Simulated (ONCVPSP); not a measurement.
# Pseudopotential generation for Se: ONCV, PBE

Do these settings give a usable potential? It is generated, then checked for transferability, scattering, ghosts and hardness.

Program: ONCVPSP 4.0.1.1 (patched build). Reference atom: PBE, scalar-relativistic, spherical and spin-unpolarised. All values are calculated.

## (1) Settings

Typed settings, in words:

```
element                 : selenium (Se, Z = 34)
type                    : optimised norm-conserving Vanderbilt (ONCV)
frozen core             : [Ne]
valence charge          : 24
reference configuration : 3s2 3p6 3d10 4s2 4p4
partial waves           : 3s+4s: rc 0.90 bohr, ncon 4, nbas 9, qcut 17.3 1/bohr, 2 projectors; 3p+4p: rc 1.15 bohr, ncon 5, nbas 8, qcut 12.4 1/bohr, 2 projectors; 3d: rc 1.00 bohr, ncon 3, nbas 8, qcut 15.6 1/bohr, 2 projectors, debl 3.4 Ha
local potential         : polynomial inside 0.90 bohr (lpopt 3, dvloc0 0 Ha)
core correction         : Teter function, fcfact 3, rcfact 1.1
```

The outer shells as boxes (Hund's rule for the drawing; the calculation is spin-unpolarised):

```
[Ne] core
3s [↑↓]
3p [↑↓][↑↓][↑↓]
3d [↑↓][↑↓][↑↓][↑↓][↑↓]
4s [↑↓]
4p [↑↓][↑ ][↑ ]
```

An earlier all-electron run gives the scale for the radii.

All-electron outer shells of the reference configuration (PBE, scalar-relativistic, ld1.x):

```json
{"shell": "2s", "level (eV)": "-1607.20", "outermost node (bohr)": "0.06", "outermost maximum (bohr)": "0.17"}
{"shell": "2p", "level (eV)": "-1413.61", "outermost node (bohr)": "–", "outermost maximum (bohr)": "0.13"}
{"shell": "3s", "level (eV)": "-213.51", "outermost node (bohr)": "0.24", "outermost maximum (bohr)": "0.50"}
{"shell": "3p", "level (eV)": "-152.98", "outermost node (bohr)": "0.21", "outermost maximum (bohr)": "0.50"}
{"shell": "3d", "level (eV)": "-53.12", "outermost node (bohr)": "–", "outermost maximum (bohr)": "0.45"}
{"shell": "4s", "level (eV)": "-17.29", "outermost node (bohr)": "0.70", "outermost maximum (bohr)": "1.51"}
{"shell": "4p", "level (eV)": "-6.51", "outermost node (bohr)": "0.74", "outermost maximum (bohr)": "1.82"}
```

## (2) Generating the potential

File Se.dat:

```
# ATOM AND REFERENCE CONFIGURATION
# atsym  z   nc   nv     iexc    psfile
  Se 34.00    3    5        4      upf
#
#   n    l    f
    1    0    2.00
    2    0    2.00
    2    1    6.00
    3    0    2.00
    3    1    6.00
    3    2   10.00
    4    0    2.00
    4    1    4.00
#
# PSEUDOPOTENTIAL AND OPTIMIZATION
# lmax
    2
#
#   l,   rc,      ep,       ncon, nbas, qcut
    0    0.90    0.00    4    9   17.30
    1    1.15    0.00    5    8   12.40
    2    1.00    0.00    3    8   15.60
#
# LOCAL POTENTIAL
# lloc, lpopt,  rc(5),   dvloc0
    4    3    0.90    0.00
#
# VANDERBILT-KLEINMAN-BYLANDER PROJECTORs
# l, nproj, debl
    0    2    0.40
    1    2    2.10
    2    2    3.40
#
# MODEL CORE CHARGE
# icmod, fcfact, rcfact
    3    3.00    1.10
#
# LOG DERIVATIVE ANALYSIS
# epsh1, epsh2, depsh
   -9.00    5.00    0.04
#
# OUTPUT GRID
# rlmax, drl
    6.00    0.01
#
# TEST CONFIGURATIONS
# ncnf
    4
# nvcnf
#   n    l    f
    5
    3    0    2.00
    3    1    6.00
    3    2   10.00
    4    0    2.00
    4    1    3.00
#
    5
    3    0    2.00
    3    1    6.00
    3    2   10.00
    4    0    2.00
    4    1    2.00
#
    5
    3    0    2.00
    3    1    6.00
    3    2   10.00
    4    0    2.00
    4    1    1.00
#
    5
    3    0    2.00
    3    1    6.00
    3    2   10.00
    4    0    1.00
    4    1    5.00
#
```

The run is started by

```sh
$ oncvpsp.x < Se.dat > Se.out
```

Output in Se.out (without the consistency checks and plot data):

```text
ONCVPSP  (Optimized Norm-Conservinng Vanderbilt PSeudopotential)
scalar-relativistic version 4.0.1.1, modified

#   n    l    f        energy (Ha)
    1    0    2.00    -4.5955541E+02
    2    0    2.00    -5.9063462E+01
    2    1    6.00    -5.1949331E+01
    3    0    2.00    -7.8464607E+00
    3    1    6.00    -5.6219110E+00
    3    2   10.00    -1.9523039E+00
    4    0    2.00    -6.3530042E-01
    4    1    4.00    -2.3929200E-01

Reference configufation results
  iterations    24
  all-electron total energy (Ha)   -2.42996348D+03

Begin loop to  construct optimized pseudo wave functions
and semi-local pseudopoentials for all angular momenta

Calculating optimized projector #   1

 for l=   0

    Fraction of norm inside rc  0.925464
    Optimizing pswf for qcut=  17.31 a_B^-1,  ecut= 149.77 Ha
    Residual kinetic energy error=  1.84D-08 Ha

    Energy error per electron        Cutoff
         Ha          eV             Ha
         0.01000     0.27211       72.41
         0.00100     0.02721       92.14
         0.00010     0.00272      108.00
         0.00001     0.00027      121.32

Calculating optimized projector #   2

 for l=   0

    Fraction of norm inside rc  0.055157
    Optimizing pswf for qcut=  17.31 a_B^-1,  ecut= 149.77 Ha
    Residual kinetic energy error=  1.14D-08 Ha

    Energy error per electron        Cutoff
         Ha          eV             Ha
         0.01000     0.27211       59.61
         0.00100     0.02721       83.61
         0.00010     0.00272      102.77
         0.00001     0.00027      118.67

Calculating optimized projector #   1

 for l=   1

    Fraction of norm inside rc  0.976138
    Optimizing pswf for qcut=  12.42 a_B^-1,  ecut=  77.09 Ha
    Residual kinetic energy error=  1.52D-05 Ha

    Energy error per electron        Cutoff
         Ha          eV             Ha
         0.01000     0.27211       51.39
         0.00100     0.02721       62.06
         0.00010     0.00272       70.42
         0.00001     0.00027       84.41

Calculating optimized projector #   2

 for l=   1

    Fraction of norm inside rc  0.066056
    Optimizing pswf for qcut=  12.42 a_B^-1,  ecut=  77.09 Ha
    Residual kinetic energy error=  5.96D-06 Ha

    Energy error per electron        Cutoff
         Ha          eV             Ha
         0.01000     0.27211       40.21
         0.00100     0.02721       54.13
         0.00010     0.00272       65.54
         0.00001     0.00027       74.87

   Wellstate for l =  2  n =  5
     eigenvalue =   1.4477
     asymptotic potential =   1.9477
     half-point radius =  3.8238

Calculating optimized projector #   1

 for l=   2

    Fraction of norm inside rc  0.883425
    Optimizing pswf for qcut=  15.58 a_B^-1,  ecut= 121.40 Ha
    Residual kinetic energy error=  5.18D-06 Ha

    Energy error per electron        Cutoff
         Ha          eV             Ha
         0.01000     0.27211       85.96
         0.00100     0.02721       99.07
         0.00010     0.00272      109.10
         0.00001     0.00027      118.18

Calculating optimized projector #   2

 for l=   2

    Fraction of norm inside rc  0.031501
    Optimizing pswf for qcut=  15.58 a_B^-1,  ecut= 121.40 Ha
    Residual kinetic energy error=  2.60D-06 Ha

    Energy error per electron        Cutoff
         Ha          eV             Ha
         0.01000     0.27211       73.20
         0.00100     0.02721       91.29
         0.00010     0.00272      104.88
         0.00001     0.00027      115.30

Construct Vanderbilt / Kleinmman-Bylander projectors

B matrix Hermiticity error, ll=   0
   1   2    1.7074E-03

  Orthonormal projector coefficients  2.4924E+01 -1.5569E+00

B matrix Hermiticity error, ll=   1
   1   2    8.6910E-04

  Orthonormal projector coefficients -6.3727E+00 -1.0205E+00

B matrix Hermiticity error, ll=   2
   1   2   -4.3722E-04

  Orthonormal projector coefficients -2.1755E+01 -5.9236E+00

Model core correction analysis
  based on d2Exc/dn_idn_j

d2excae - all-electron derivatives

   -4.942159D-02   -4.654693D-02   -3.856143D-02   -3.450294D-03
   -1.832081D-03
   -4.654705D-02   -4.557935D-02   -3.822655D-02   -3.881524D-03
   -2.072153D-03
   -3.856172D-02   -3.822672D-02   -3.850248D-02   -5.797026D-03
   -3.022863D-03
   -3.450189D-03   -3.881382D-03   -5.796781D-03   -3.067197D-02
   -2.425275D-02
   -1.832076D-03   -2.072136D-03   -3.022811D-03   -2.425274D-02
   -2.415246D-02

d2excps - pseudofunction derivatives with no core correction

   -5.010769D-02   -4.766689D-02   -4.220470D-02   -3.912470D-03
   -2.143056D-03
   -4.766694D-02   -4.600182D-02   -4.170654D-02   -4.211274D-03
   -2.238967D-03
   -4.220489D-02   -4.170661D-02   -3.998488D-02   -5.825615D-03
   -3.072918D-03
   -3.912232D-03   -4.211147D-03   -5.825369D-03   -3.070472D-02
   -2.427691D-02
   -2.143060D-03   -2.238958D-03   -3.072867D-03   -2.427690D-02
   -2.416406D-02

rms 2nd derivative error    1.510283E-03

rmatch, rhocmatch    0.2897  141.1942

Teter function model core charge with specified parameters

d2excps - pseudofunction derivatives with core correction

   -4.746082D-02   -4.607654D-02   -4.201367D-02   -3.612340D-03
   -2.011715D-03
   -4.607657D-02   -4.504946D-02   -4.156067D-02   -4.031256D-03
   -2.160854D-03
   -4.201376D-02   -4.156073D-02   -3.984526D-02   -5.808493D-03
   -3.064762D-03
   -3.612239D-03   -4.031119D-03   -5.808248D-03   -3.067045D-02
   -2.426186D-02
   -2.011711D-03   -2.160840D-03   -3.064712D-03   -2.426186D-02
   -2.415752D-02

rms 2nd derivative error    1.450781E-03

Pseudoatom total energy -364.103382

Diagnostic tests using Vanderbilt-Kleinman-Bylander pseudopotentials
  1 or more projectors used as specified by nproj input data

   l    rcore       rmatch      e in        delta e   norm test  slope test

   0   0.9027543   0.9301639  -7.8464607  -0.0000009   1.0003949   1.0003828
   0   0.9027543   0.9301639  -0.6353004   0.0000381   1.0001049   1.0000931

   1   1.1536837   1.1887121  -5.6219110  -0.0000312   1.0003803   1.0003569
   1   1.1536837   1.1887121  -0.2392920   0.0000145   1.0000570   1.0000522

   2   1.0053869   1.0359126  -1.9523039  -0.0000783   1.0002329   1.0002517
   2   1.0053869   1.0359126   1.4476961   0.0000087   1.0004648   1.0004648

 Testing for bound ghosts
   n   l    E NL Schr. Eq   E Basis Diag.   E Cutoff

   1   0       -7.846462       -7.846456    429.76
   2   0       -0.635262       -0.406924    429.76

   2   1       -5.621942       -5.621940    229.21
   3   1       -0.239278       -0.110400    229.21

   3   2       -1.952382       -1.951933    341.68

 Testing for highly-localized positive-energy ghosts
       l    <radius>/rc     E Basis Diag.   E Cutoff

Test configuration 0

   n   l     f        eae           eps        diff
   1   0  2.0000 -459.55540933
   2   0  2.0000  -59.06346228
   2   1  6.0000  -51.94933099
   3   0  2.0000   -7.84646070   -7.84646156   -8.64D-07
   3   1  6.0000   -5.62191104   -5.62194221   -3.12D-05
   3   2 10.0000   -1.95230395   -1.95238221   -7.83D-05
   4   0  2.0000   -0.63530042   -0.63526236    3.81D-05
   4   1  4.0000   -0.23929200   -0.23927755    1.45D-05

    Total energies and differences
      AE_ref= -2.42996348D+03  AE_tst= -2.42996348D+03  dif=  0.00D+00
      PS_ref= -3.64103382D+02  PS_tst= -3.64103382D+02  dif= -1.71D-13
      PSP excitation error=  1.71D-13

Test configuration 1

   n   l     f        eae           eps        diff
   1   0  2.0000 -459.94626711
   2   0  2.0000  -59.45124352
   2   1  6.0000  -52.33751397
   3   0  2.0000   -8.23244357   -8.23259436   -1.51D-04
   3   1  6.0000   -6.00783338   -6.00793728   -1.04D-04
   3   2 10.0000   -2.33760164   -2.33769163   -9.00D-05
   4   0  2.0000   -0.98705246   -0.98701446    3.80D-05
   4   1  3.0000   -0.56618812   -0.56616794    2.02D-05

    Total energies and differences
      AE_ref= -2.42996348D+03  AE_tst= -2.42956493D+03  dif=  3.99D-01
      PS_ref= -3.64103382D+02  PS_tst= -3.63704788D+02  dif=  3.99D-01
      PSP excitation error= -4.44D-05

Test configuration 2

   n   l     f        eae           eps        diff
   1   0  2.0000 -460.40626776
   2   0  2.0000  -59.90500246
   2   1  6.0000  -52.79205652
   3   0  2.0000   -8.68249154   -8.68297936   -4.88D-04
   3   1  6.0000   -6.45771085   -6.45799352   -2.83D-04
   3   2 10.0000   -2.78616712   -2.78630253   -1.35D-04
   4   0  2.0000   -1.38307407   -1.38305129    2.28D-05
   4   1  2.0000   -0.93578866   -0.93576956    1.91D-05

    Total energies and differences
      AE_ref= -2.42996348D+03  AE_tst= -2.42881713D+03  dif=  1.15D+00
      PS_ref= -3.64103382D+02  PS_tst= -3.62956896D+02  dif=  1.15D+00
      PSP excitation error= -1.43D-04

Test configuration 3

   n   l     f        eae           eps        diff
   1   0  2.0000 -460.92534538
   2   0  2.0000  -60.41417354
   2   1  6.0000  -53.30244946
   3   0  2.0000   -9.18567668   -9.18672877   -1.05D-03
   3   1  6.0000   -6.96057891   -6.96117354   -5.95D-04
   3   2 10.0000   -3.28692252   -3.28715146   -2.29D-04
   4   0  2.0000   -1.81255605   -1.81257465   -1.86D-05
   4   1  1.0000   -1.33821102   -1.33820751    3.51D-06

    Total energies and differences
      AE_ref= -2.42996348D+03  AE_tst= -2.42768273D+03  dif=  2.28D+00
      PS_ref= -3.64103382D+02  PS_tst= -3.61822330D+02  dif=  2.28D+00
      PSP excitation error= -3.07D-04

Test configuration 4

   n   l     f        eae           eps        diff
   1   0  2.0000 -459.61634800
   2   0  2.0000  -59.12268290
   2   1  6.0000  -52.00836200
   3   0  2.0000   -7.90656837   -7.90692423   -3.56D-04
   3   1  6.0000   -5.68171960   -5.68206625   -3.47D-04
   3   2 10.0000   -2.01078580   -2.01115218   -3.66D-04
   4   0  1.0000   -0.66564782   -0.66561888    2.89D-05
   4   1  5.0000   -0.26193158   -0.26191892    1.27D-05

    Total energies and differences
      AE_ref= -2.42996348D+03  AE_tst= -2.42956359D+03  dif=  4.00D-01
      PS_ref= -3.64103382D+02  PS_tst= -3.63703482D+02  dif=  4.00D-01
      PSP excitation error= -9.55D-06
```

It took 5.9 s on 1 thread of Neoverse-N1, shared host.

All-electron and pseudo partial waves u(r) = r·R(r), from the program's wave files:

```tsv
r (bohr)	3p AE	3p PS
0.057	-0.5446	0.0483
0.115	-0.7417	0.1874
0.172	-0.3983	0.3920
0.230	0.1513	0.6376
0.288	0.6662	0.8859
0.345	1.0441	1.1010
0.402	1.2792	1.2639
0.460	1.3922	1.3634
0.518	1.4086	1.3934
0.575	1.3609	1.3630
0.632	1.2738	1.2869
0.690	1.1631	1.1790
0.747	1.0454	1.0584
0.805	0.9252	0.9333
0.862	0.8119	0.8158
0.920	0.7048	0.7061
0.977	0.6091	0.6093
1.035	0.5221	0.5220
1.092	0.4467	0.4465
1.150	0.3795	0.3794
1.208	0.3214	0.3213
1.265	0.2722	0.2721
1.322	0.2301	0.2300
1.380	0.1934	0.1933
1.438	0.1624	0.1623
1.495	0.1365	0.1364
```

Densities times 4π (e/bohr³); a dash where the program caps the true core:

```tsv
r (bohr)	pseudo valence	true core	model core
0.057	17.38	–	382.5
0.172	63.91	–	164
0.288	139.7	147	24.72
0.402	171.6	12.7	0.687
0.518	133.3	0.9643	0.008142
0.632	74.95	0.07499	3.134e-05
0.747	35.49	0.005709	0.0001524
0.862	16.8	0.0004404	4.196e-05
0.977	8.805	3.425e-05	0
1.092	5.206	2.716e-06	0
1.208	3.454	2.155e-07	0
1.322	2.55	0	0
1.438	2	0	0
```

## (3) The configuration tests of the same run

Excitation and ionisation energies from 3s2 3p6 3d10 4s2 4p4, with the error of the potential.

```tsv
valence configuration	charge	ΔE all-electron (eV)	error AE − PS (meV)
3s2 3p6 3d10 4s2 4p3	+1	10.845	-1.2
3s2 3p6 3d10 4s2 4p2	+2	31.194	-3.9
3s2 3p6 3d10 4s2 4p1	+3	62.062	-8.4
3s2 3p6 3d10 4s1 4p5	0	10.882	-0.3
```

## (4) Scattering by logarithmic derivatives

Taken from the files of the generation run. The phase is arctan(r·R′/R) of the radial function R, unwrapped, with energies in Ha. A pole is an energy at which the radial function vanishes at the test radius. The pseudo phase is shifted by a multiple of π to meet the all-electron one at the reference energy. Levels narrower than the energy grid can be missing from the poles. The last column is the largest difference on the grid between −0.5 and +0.5 Ha.

| channel | radius (bohr) | reference (Ha) | poles AE | poles PS | window around the reference with phases within 0.05 rad (Ha) | largest difference near zero (rad) |
| --- | --- | --- | --- | --- | --- | --- |
| s | 0.91 | -0.64 | -6.16 | -6.16 | the whole range | 0.000 |
| p | 1.17 | -0.24 | -5.22 | -5.22 | the whole range | 0.000 |
| d | 1.02 | -1.95 | -0.86 | -0.86 | the whole range | 0.000 |

Phases (rad) along the scan:

```tsv
E (Ha)	p AE	p PS	d AE	d PS
-8.96	1.234	1.234	1.240	1.241
-8.24	1.187	1.187	1.216	1.217
-7.52	1.103	1.103	1.186	1.187
-6.80	0.878	0.878	1.147	1.148
-6.08	-0.462	-0.462	1.094	1.094
-5.36	-1.513	-1.513	1.015	1.015
-4.64	-1.712	-1.712	0.884	0.884
-3.92	-1.809	-1.809	0.627	0.627
-3.20	-1.885	-1.885	0.032	0.032
-2.48	-1.964	-1.964	-0.839	-0.839
-1.76	-2.060	-2.060	-1.312	-1.312
-1.04	-2.194	-2.194	-1.532	-1.532
-0.32	-2.399	-2.399	-1.666	-1.666
0.40	-2.732	-2.732	-1.768	-1.768
1.12	-3.218	-3.218	-1.865	-1.865
1.84	-3.704	-3.704	-1.972	-1.972
2.56	-4.036	-4.036	-2.108	-2.107
3.28	-4.237	-4.237	-2.302	-2.301
4.00	-4.365	-4.365	-2.602	-2.599
4.72	-4.452	-4.451	-3.042	-3.034
```

## (5) Convergence and ghost test

From the same output: the cutoffs (Ha) at which the residual kinetic energy of the hardest occupied pseudo-wave falls to 1 and 0.1 mHa per electron are 99 Ha and 109 Ha.

The program's own ghost test: no bound ghost flagged; no localised positive-energy state flagged.

Cutoff (Ha) at which the first wave of each channel reaches a given error (Ha per electron):

```tsv
error	s	p	d
1.0e-02	72.4	51.4	86.0
3.2e-03	82.9	57.0	92.9
1.0e-03	92.1	62.1	99.1
3.2e-04	100.0	66.6	104.5
1.0e-04	108.0	70.4	109.1
3.2e-05	114.9	74.4	113.6
1.0e-05	121.3	84.4	118.2
```

## (6) What came out

```
                                                quantity                               value
  cutoffs for 1 and 0.1 mHa per electron, occupied waves                    99 Ha and 109 Ha
                                            bound ghosts                          none found
                                          GHOST(+) flags                  none at low energy
                            largest test error (AE − PS)  -8.4 meV, for 3s2 3p6 3d10 4s2 4p1
largest phase difference near zero energy, channels read                           0.000 rad
 rms error of d²Exc/dn², without and with the model core                   1.51 and 1.45 mHa
```

In words: By total energies transferability is good: the largest error is 8.4 meV on 62.1 eV, for 3s2 3p6 3d10 4s2 4p1. By its cutoff, 99 Ha for the looser tolerance, it is very hard. No bound ghost shows below the valence levels. Near zero energy the phases of the channels with partial waves agree within 0.001 rad. These are tests on the free atom; a crystal test is still owed.
